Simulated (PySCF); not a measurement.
# MnBr4−: ligand-field states

Wanted: ligand-field states for MnBr4−.

Programs: PySCF 2.14.0, with routines of our own; each step states its level. All values are computed. Atoms count from 0.

## (1) The system as given

5 atoms, charge -1, states of the metal's open shell are computed; geometry from: model geometry, bond lengths from ionic radii.

## (2) Ligand-field states: state-averaged CASSCF in water

The job: settings as JSON, then the geometry in Å.

```
{"job": {"kind": "lf", "basis": {"metal": "x2c-TZVPall", "ligand": "x2c-SVPall"}, "nevpt": true, "solvent": "water"}, "charge": -1, "metal": "Mn", "open_shell": "d4"}
Mn     0.000000     0.000000     0.000000
Br     1.376980     1.376980     1.376981
Br    -1.376980    -1.376980     1.376981
Br    -1.376980     1.376980    -1.376981
Br     1.376980    -1.376980    -1.376981
```

Method: state-averaged CASSCF of the metal d shell, SC-NEVPT2 on the averaged canonical orbitals, state-interaction spin-orbit coupling.

Launch:

```console
> OMP_NUM_THREADS=1 python lf_run.py task.json out
```

One launch serves the whole session: the jobs run in the order shown.

Output:

```text
basis functions 176, electrons 166, active (4e, 5o)
stage 1: DIIS on the effective Fock matrix, level shift 0.30
cycle   1  E = -11568.1122569154  dE = -1.157e+04  max|g| = 2.881e+00
cycle   2  E = -11572.3844537068  dE = -4.272e+00  max|g| = 1.265e+00
cycle   3  E = -11573.4233949450  dE = -1.039e+00  max|g| = 4.885e-01
cycle   4  E = -11573.4578347846  dE = -3.444e-02  max|g| = 9.948e-02
cycle   5  E = -11573.4513721558  dE =  6.463e-03  max|g| = 1.464e-01
cycle   6  E = -11573.4265216582  dE =  2.485e-02  max|g| = 1.279e-01
cycle   7  E = -11573.4703022898  dE = -4.378e-02  max|g| = 4.151e-02
cycle   8  E = -11573.4282364547  dE =  4.207e-02  max|g| = 2.172e-01
cycle   9  E = -11571.7671820827  dE =  1.661e+00  max|g| = 1.634e+00
cycle  10  E = -11567.6388974628  dE =  4.128e+00  max|g| = 2.427e+00
cycle  11  E = -11565.0532070823  dE =  2.586e+00  max|g| = 2.737e+00
cycle  12  E = -11564.3884667900  dE =  6.647e-01  max|g| = 2.918e+00
cycle  13  E = -11564.4942691581  dE = -1.058e-01  max|g| = 2.902e+00
cycle  14  E = -11564.6577112947  dE = -1.634e-01  max|g| = 2.868e+00
cycle  15  E = -11564.7052832640  dE = -4.757e-02  max|g| = 2.860e+00
stage 2: quasi-Newton rotations from the point of smallest gradient
cycle  18  E = -11573.4735423083  dE = -3.240e-03  max|g| = 2.196e-02
cycle  19  E = -11573.4750625621  dE = -1.520e-03  max|g| = 1.027e-02
cycle  20  E = -11573.4751486100  dE = -8.605e-05  max|g| = 2.666e-03
cycle  21  E = -11573.4751572379  dE = -8.628e-06  max|g| = 4.908e-04
cycle  22  E = -11573.4751574860  dE = -2.480e-07  max|g| = 1.131e-04
cycle  23  E = -11573.4751575069  dE = -2.090e-08  max|g| = 2.712e-05
cycle  24  E = -11573.4751575083  dE = -1.448e-09  max|g| = 5.399e-06
converged average energy = -11573.4751575083

 mult deg   label        CASSCF/cm-1   NEVPT2/cm-1
   5   3   5T2                 0.0           0.0
   5   2   5E               5802.0        8322.9
   3   3   3T1             17199.3       13790.0
   1   1   1A1             23117.6       15712.4
   3   3   3T2             18944.9       17101.5
   3   3   3T1             20666.8       19457.1
   3   3   3T2             23369.8       20699.8
   3   2   3E              22064.1       21629.0
   1   3   1T1             26014.2       21830.8
   3   3   3T1             23619.0       22369.1
   3   3   3T2             26019.6       25296.4
   3   1   3A2             26179.0       25466.0
   3   3   3T1             26218.3       26498.6
   1   3   1T2             28911.1       27402.3
   3   2   3E              27561.3       27590.4
   1   2   1E              30691.3       28158.0
   1   1   1A1             31367.6       28778.9
   3   3   3T2             32912.8       28825.1
   3   1   3A1             29807.8       29753.1
   1   3   1T1             33135.2       31586.2
   1   3   1T2             32885.2       32140.1
   3   3   3T1             31165.2       32485.3
   1   1   1A2             32967.3       33097.8
   3   2   3E              35985.2       33360.2
   1   3   1T2             38779.5       35297.3
   1   3   1T2             36733.1       35588.8
   1   2   1E              35683.2       36111.7
   1   1   1A1             40376.7       37172.7
   1   1   1A2             45522.4       40882.1
   1   2   1E              42934.7       40967.6
   1   3   1T1             47046.5       42798.8
   1   3   1T2             47279.2       43497.2
   3   1   3A2             52468.2       44808.6
   3   3   3T1             54645.3       46463.9
   3   3   3T2             54519.6       47545.5
   3   3   3T1             56403.9       49656.9
   1   3   1T2             59671.7       51585.0
   1   2   1E              62269.6       55814.1
   1   3   1T1             62611.9       55994.6
   1   1   1A1             64005.9       57438.1
   1   2   1E              80374.7       66800.5
   1   3   1T2             83382.3       70896.4
   1   1   1A1            105916.0       87639.2

spin-orbit levels / cm-1
      0.00  x1  5T2 1.00
     12.36  x3  5T2 1.00
     24.01  x3  5T2 1.00
     87.96  x2  5T2 1.00
     95.46  x3  5T2 1.00
    145.40  x3  5T2 1.00
   8397.95  x1  5E 1.00
   8399.43  x3  5E 1.00
   8400.92  x2  5E 1.00
   8402.24  x3  5E 1.00
   8403.58  x1  5E 1.00
  13584.51  x1  3T1 0.94 1A1 0.06
  13812.06  x3  3T1 1.00
  13918.73  x2  3T1 1.00
  13929.08  x3  3T1 1.00
  15929.54  x1  1A1 0.94 3T1 0.06
  17139.95  x3  3T2 0.99
  17160.90  x2  3T2 1.00
  17186.92  x3  3T2 1.00
  17201.16  x1  3T2 1.00
  19455.34  x3  3T1 0.97
  19510.62  x1  3T1 0.99
  19521.71  x2  3T1 0.98
  19527.78  x3  3T1 0.98
  20486.00  x1  3T2 1.00
  20621.32  x3  3T2 0.97
  20885.91  x3  3T2 0.93 3E 0.06
```

It took 48 s on 1 thread of Arm Neoverse N1, shared host; peak memory 0.52 GiB.

From this job:

```
             quantity     value
spin-orbit constant ζ  250 cm⁻¹
```

Powder susceptibility:

```
T (K)  χT (cm³ K/mol)  μ(eff)
    2           0.433    1.86
    5           1.031    2.87
   10           1.562    3.54
   20           1.879    3.88
   30           2.027    4.03
   50           2.246    4.24
   75           2.442    4.42
  100           2.574    4.54
  150           2.733    4.67
  200           2.822    4.75
  250           2.879    4.80
  300           2.918    4.83
```

## (3) Ligand-field states: state-averaged CASSCF (angle to the S4 axis at 45°) in water

The job: settings as JSON, then the geometry in Å.

```
{"job": {"kind": "lf", "basis": {"metal": "x2c-TZVPall", "ligand": "x2c-SVPall"}, "nevpt": true, "solvent": "water", "reuse": true}, "charge": -1, "metal": "Mn", "open_shell": "d4"}
Mn     0.000000     0.000000     0.000000
Br     1.192500     1.192500     1.686450
Br    -1.192500    -1.192500     1.686450
Br    -1.192500     1.192500    -1.686450
Br     1.192500    -1.192500    -1.686450
```

Level: state-averaged CASSCF of the metal d shell, SC-NEVPT2 on the averaged canonical orbitals, state-interaction spin-orbit coupling.

Output:

```text
basis functions 176, electrons 166, active (4e, 5o)
start from the orbitals of the previous structure
stage 1: DIIS on the effective Fock matrix, level shift 0.30
cycle   1  E = -11570.3116037403  dE = -1.157e+04  max|g| = 4.725e+00
cycle   2  E = -11572.8600541967  dE = -2.548e+00  max|g| = 6.976e-01
cycle   3  E = -11573.1126227582  dE = -2.526e-01  max|g| = 7.344e-01
cycle   4  E = -11573.2894864577  dE = -1.769e-01  max|g| = 2.936e-01
cycle   5  E = -11573.4266553308  dE = -1.372e-01  max|g| = 7.650e-02
cycle   6  E = -11573.3627735050  dE =  6.388e-02  max|g| = 1.595e-01
cycle   7  E = -11573.1194918632  dE =  2.433e-01  max|g| = 4.323e-01
cycle   8  E = -11572.1833653044  dE =  9.361e-01  max|g| = 1.183e+00
cycle   9  E = -11570.2968307959  dE =  1.887e+00  max|g| = 1.938e+00
cycle  10  E = -11568.5387720339  dE =  1.758e+00  max|g| = 2.459e+00
cycle  11  E = -11567.6993809064  dE =  8.394e-01  max|g| = 2.613e+00
cycle  12  E = -11567.3090743778  dE =  3.903e-01  max|g| = 2.635e+00
cycle  13  E = -11567.0925678043  dE =  2.165e-01  max|g| = 2.622e+00
cycle  14  E = -11566.6006090579  dE =  4.920e-01  max|g| = 2.562e+00
cycle  15  E = -11566.3509962261  dE =  2.496e-01  max|g| = 2.487e+00
stage 2: quasi-Newton rotations from the point of smallest gradient
cycle  17  E = -11573.4496504565  dE = -2.300e-02  max|g| = 5.821e-02
cycle  18  E = -11573.4521053282  dE = -2.455e-03  max|g| = 3.729e-02
cycle  19  E = -11573.4557150698  dE = -3.610e-03  max|g| = 4.131e-03
cycle  20  E = -11573.4557797320  dE = -6.466e-05  max|g| = 1.070e-03
cycle  21  E = -11573.4557840216  dE = -4.290e-06  max|g| = 3.715e-04
cycle  22  E = -11573.4557845684  dE = -5.468e-07  max|g| = 8.025e-05
cycle  23  E = -11573.4557845851  dE = -1.665e-08  max|g| = 2.361e-05
cycle  24  E = -11573.4557845875  dE = -2.467e-09  max|g| = 8.214e-06
converged average energy = -11573.4557845875

 mult deg   label        CASSCF/cm-1   NEVPT2/cm-1
   5   2   5E                  0.0           0.0
   5   1   5B2              5865.9        8129.4
   5   1   5A1              7059.8       10648.4
   3   1   3A2             16894.9       12047.9
   5   1   5B1              8675.3       12079.7
   3   1   3B2             19694.5       15759.7
   1   1   1A1             24709.5       17814.3
   3   1   3B1             20771.4       17969.6
   3   2   3E              19397.8       18065.1
   3   2   3E              20296.1       19234.3
   3   2   3E              21353.8       19594.8
   1   1   1A2             25614.7       20225.0
   3   2   3E              24770.1       22229.4
   3   2   3E              23649.3       22420.2
   1   1   1A1             28816.5       23422.7
   3   2   3E              25729.1       24074.9
   1   2   1E              28621.6       26218.3
   3   1   3A2             25139.2       26603.6
   3   1   3B2             26770.8       27581.9
   3   1   3A2             26743.2       27795.3
   3   1   3A1             25791.1       28008.4
   1   2   1E              29607.7       28130.3
   3   1   3B1             27773.1       28609.8
   3   1   3B2             28699.4       29034.3
   3   1   3A2             29022.4       30253.7
   1   1   1B2             32228.8       30344.0
   1   2   1E              32575.1       30575.7
   3   1   3A1             30083.0       30795.0
   3   1   3B1             30154.1       31242.5
   1   1   1B1             33141.6       31532.5
   3   2   3E              30616.9       32288.5
   3   1   3A1             31720.3       32592.5
   3   2   3E              33997.2       32596.3
   3   1   3A2             31670.5       33116.2
   3   1   3B2             36367.4       34040.9
   1   2   1E              35682.3       34846.8
   3   2   3E              34978.1       35292.9
   1   1   1A1             35646.2       35341.3
   1   1   1B1             34737.5       36017.8
   1   1   1B2             34726.8       36072.5
   3   1   3A1             38061.7       36197.5
   1   1   1A2             36476.4       36556.0
   3   1   3B1             38284.9       36832.1
   1   1   1B2             37466.9       36942.3
   1   2   1E              38761.8       37351.5
   1   1   1B1             37164.4       37849.7
   1   1   1B2             40351.2       38326.5
   1   2   1E              41126.6       38729.2
   1   1   1A1             38087.5       39317.6
   1   1   1A1             41719.9       39493.9
   1   1   1B1             41781.2       39638.3
   1   1   1B1             48429.7       45565.8
   1   1   1B2             48968.9       45896.4
   1   1   1A1             47489.3       46295.1
   1   2   1E              48411.7       46316.1
   1   2   1E              49739.3       46488.7
   3   2   3E              54359.9       46691.4
   1   1   1A2             50895.0       47864.6
   3   1   3B1             54723.4       48129.6
   3   2   3E              55386.0       49189.9

spin-orbit levels / cm-1
      0.00  x2  5E 1.00
      9.04  x1  5E 1.00
     25.64  x1  5E 1.00
     39.28  x2  5E 1.00
     61.75  x1  5E 1.00
     64.59  x1  5E 1.00
     92.31  x2  5E 1.00
   8145.35  x1  5B2 0.99
   8145.38  x1  5B2 0.99
   8169.69  x2  5B2 1.00
   8177.81  x1  5B2 1.00
  10697.30  x2  5A1 1.00
  10697.33  x2  5A1 1.00
  10697.35  x1  5A1 1.00
  12062.37  x1  3A2 0.99
  12105.19  x2  3A2 0.99
  12126.41  x1  5B1 1.00
  12131.53  x2  5B1 0.99
  12145.98  x1  5B1 0.99
  12146.29  x1  5B1 0.99
  15784.05  x2  3B2 0.99
  15800.04  x1  3B2 1.00
  17578.88  x1  1A1 0.62 3E 0.36
  18001.19  x1  3B1 0.99
  18031.27  x2  3B1 0.99
  18033.33  x1  3E 0.99
  18118.24  x2  3E 1.00
  18173.43  x1  3E 1.00
  18174.85  x1  3E 1.00
  18306.69  x1  3E 0.64 1A1 0.35
```

It took 40 s on 1 thread of Arm Neoverse N1, shared host; peak memory 0.55 GiB.

In short:

```
             quantity     value
spin-orbit constant ζ  251 cm⁻¹
```

Powder susceptibility:

```
T (K)  χT (cm³ K/mol)  μ(eff)
    2           1.536    3.50
   20           2.260    4.25
  100           2.793    4.73
  300           2.961    4.87
```

## (4) Ligand-field states: state-averaged CASSCF (angle to the S4 axis at 50°) in water

The job: settings as JSON, then the geometry in Å.

```
{"job": {"kind": "lf", "basis": {"metal": "x2c-TZVPall", "ligand": "x2c-SVPall"}, "nevpt": true, "solvent": "water", "reuse": true}, "charge": -1, "metal": "Mn", "open_shell": "d4"}
Mn     0.000000     0.000000     0.000000
Br     1.291895     1.291895     1.533048
Br    -1.291895    -1.291895     1.533048
Br    -1.291895     1.291895    -1.533048
Br     1.291895    -1.291895    -1.533048
```

Method: state-averaged CASSCF of the metal d shell, SC-NEVPT2 on the averaged canonical orbitals, state-interaction spin-orbit coupling.

Output:

```text
basis functions 176, electrons 166, active (4e, 5o)
start from the orbitals of the previous structure
stage 1: DIIS on the effective Fock matrix, level shift 0.30
cycle   1  E = -11572.2686137925  dE = -1.157e+04  max|g| = 2.256e+00
cycle   2  E = -11573.2510488899  dE = -9.824e-01  max|g| = 4.337e-01
cycle   3  E = -11573.3213164383  dE = -7.027e-02  max|g| = 3.889e-01
cycle   4  E = -11573.1282134027  dE =  1.931e-01  max|g| = 4.225e-01
cycle   5  E = -11572.9000091750  dE =  2.282e-01  max|g| = 6.514e-01
cycle   6  E = -11572.2086061028  dE =  6.914e-01  max|g| = 1.077e+00
cycle   7  E = -11570.8186586358  dE =  1.390e+00  max|g| = 1.896e+00
cycle   8  E = -11569.0317296924  dE =  1.787e+00  max|g| = 2.386e+00
cycle   9  E = -11567.6020300977  dE =  1.430e+00  max|g| = 2.730e+00
cycle  10  E = -11567.6734924799  dE = -7.146e-02  max|g| = 2.247e+00
cycle  11  E = -11568.3657085972  dE = -6.922e-01  max|g| = 2.104e+00
cycle  12  E = -11568.9276379283  dE = -5.619e-01  max|g| = 2.017e+00
cycle  13  E = -11569.2566789431  dE = -3.290e-01  max|g| = 1.910e+00
cycle  14  E = -11570.0962432304  dE = -8.396e-01  max|g| = 1.840e+00
cycle  15  E = -11570.2619795465  dE = -1.657e-01  max|g| = 1.829e+00
stage 2: quasi-Newton rotations from the point of smallest gradient
cycle  18  E = -11573.4302920756  dE = -1.090e-01  max|g| = 1.658e-01
cycle  20  E = -11573.4585171802  dE = -2.823e-02  max|g| = 1.021e-01
cycle  21  E = -11573.4706951621  dE = -1.218e-02  max|g| = 1.717e-02
cycle  22  E = -11573.4711737139  dE = -4.786e-04  max|g| = 9.241e-03
cycle  23  E = -11573.4713272622  dE = -1.535e-04  max|g| = 3.815e-03
cycle  24  E = -11573.4713426239  dE = -1.536e-05  max|g| = 1.573e-03
cycle  25  E = -11573.4713467393  dE = -4.115e-06  max|g| = 3.467e-04
cycle  26  E = -11573.4713469762  dE = -2.369e-07  max|g| = 1.966e-04
cycle  27  E = -11573.4713470851  dE = -1.089e-07  max|g| = 3.909e-05
cycle  28  E = -11573.4713470902  dE = -5.122e-09  max|g| = 2.493e-05
cycle  29  E = -11573.4713470916  dE = -1.452e-09  max|g| = 6.325e-06
converged average energy = -11573.4713470916

 mult deg   label        CASSCF/cm-1   NEVPT2/cm-1
   5   2   5E                  0.0           0.0
   5   1   5B2              2992.9        4081.4
   5   1   5A1              6404.1        9347.8
   5   1   5B1              7242.0       10155.9
   3   1   3A2             17089.9       13040.3
   3   2   3E              18541.9       16111.3
   3   1   3B2             19691.6       16895.9
   1   1   1A1             24031.6       16947.0
   3   2   3E              19715.4       18410.7
   3   2   3E              20977.4       19553.6
   3   1   3B1             21592.1       20161.5
   1   1   1A2             25822.0       21158.3
   3   2   3E              24103.3       21452.2
   3   2   3E              23844.6       22652.7
   3   1   3A2             23008.1       23080.7
   3   1   3B2             25081.2       24058.9
   1   2   1E              27496.4       24090.7
   3   2   3E              25838.7       24809.0
   3   1   3A1             24116.5       25044.6
   3   1   3A2             25311.9       25279.2
   1   1   1A1             29801.2       26014.1
   3   1   3B1             27022.1       26970.0
   3   1   3B2             27270.9       27139.8
   1   2   1E              29281.4       27902.0
   3   1   3A2             27637.3       28232.7
   3   1   3A1             28752.5       28965.5
   3   2   3E              28378.7       29236.4
   3   1   3B1             28761.4       29298.6
   1   1   1B2             30892.0       29695.1
   3   2   3E              33777.3       30357.9
   1   1   1B1             32233.0       30612.3
   3   1   3A1             30793.7       31135.1
   3   1   3B2             34510.6       31136.3
   1   2   1E              32845.0       31405.7
   1   1   1A1             33499.5       32045.7
   3   1   3A2             31313.2       32722.8
   1   2   1E              34533.6       33689.1
   1   1   1B2             33792.3       33787.8
   3   2   3E              32693.8       34109.9
   1   1   1A2             34892.3       34148.9
   1   1   1B1             33885.2       34333.0
   3   1   3A1             37007.9       34678.0
   3   1   3B1             37091.7       34991.4
   1   1   1B2             37052.2       36069.4
   1   2   1E              37895.2       36800.7
   1   1   1B2             39621.8       36845.1
   1   1   1B1             36377.6       36968.7
   1   2   1E              39986.8       37035.4
   1   1   1A1             36955.0       37799.9
   1   1   1A1             41159.0       38378.6
   1   1   1B1             42350.6       40059.5
   1   1   1B1             46936.0       43168.7
   1   1   1A1             45289.6       43835.0
   1   2   1E              47579.7       44118.1
   1   1   1B2             48022.1       44441.0
   1   2   1E              48554.2       45003.7
   1   1   1A2             49017.6       45314.3
   3   1   3B1             53567.1       46357.3
   3   2   3E              54416.3       46597.9
   3   2   3E              55156.9       48365.6

spin-orbit levels / cm-1
      0.00  x2  5E 1.00
      9.01  x1  5E 1.00
     27.14  x1  5E 1.00
     40.92  x2  5E 1.00
     63.79  x1  5E 1.00
     67.18  x1  5E 1.00
     95.56  x2  5E 1.00
   4111.12  x1  5B2 1.00
   4111.14  x1  5B2 1.00
   4128.04  x2  5B2 1.00
   4133.66  x1  5B2 1.00
   9400.35  x2  5A1 1.00
   9401.33  x2  5A1 1.00
   9401.67  x1  5A1 1.00
  10206.94  x1  5B1 1.00
  10209.09  x2  5B1 1.00
  10215.56  x2  5B1 1.00
  13048.11  x1  3A2 0.99
  13098.35  x2  3A2 1.00
  15922.93  x1  3E 0.87 1A1 0.12
  16094.86  x1  3E 1.00
  16167.08  x2  3E 1.00
  16224.70  x1  3E 0.99
  16234.04  x1  3E 1.00
  16932.73  x2  3B2 0.99
  16942.23  x1  3B2 0.99
  17177.51  x1  1A1 0.86 3E 0.13
  18412.24  x1  3E 0.99
  18440.93  x1  3E 0.99
  18447.59  x2  3E 1.00
```

Wall time 45 s (1 thread of Arm Neoverse N1, shared host); peak memory 0.55 GiB.

Key values:

```
             quantity     value
spin-orbit constant ζ  250 cm⁻¹
```

Powder susceptibility:

```
T (K)  χT (cm³ K/mol)  μ(eff)
    2           1.521    3.49
   20           2.230    4.22
  100           2.772    4.71
  300           2.951    4.86
```

[end of part 1 of 3]
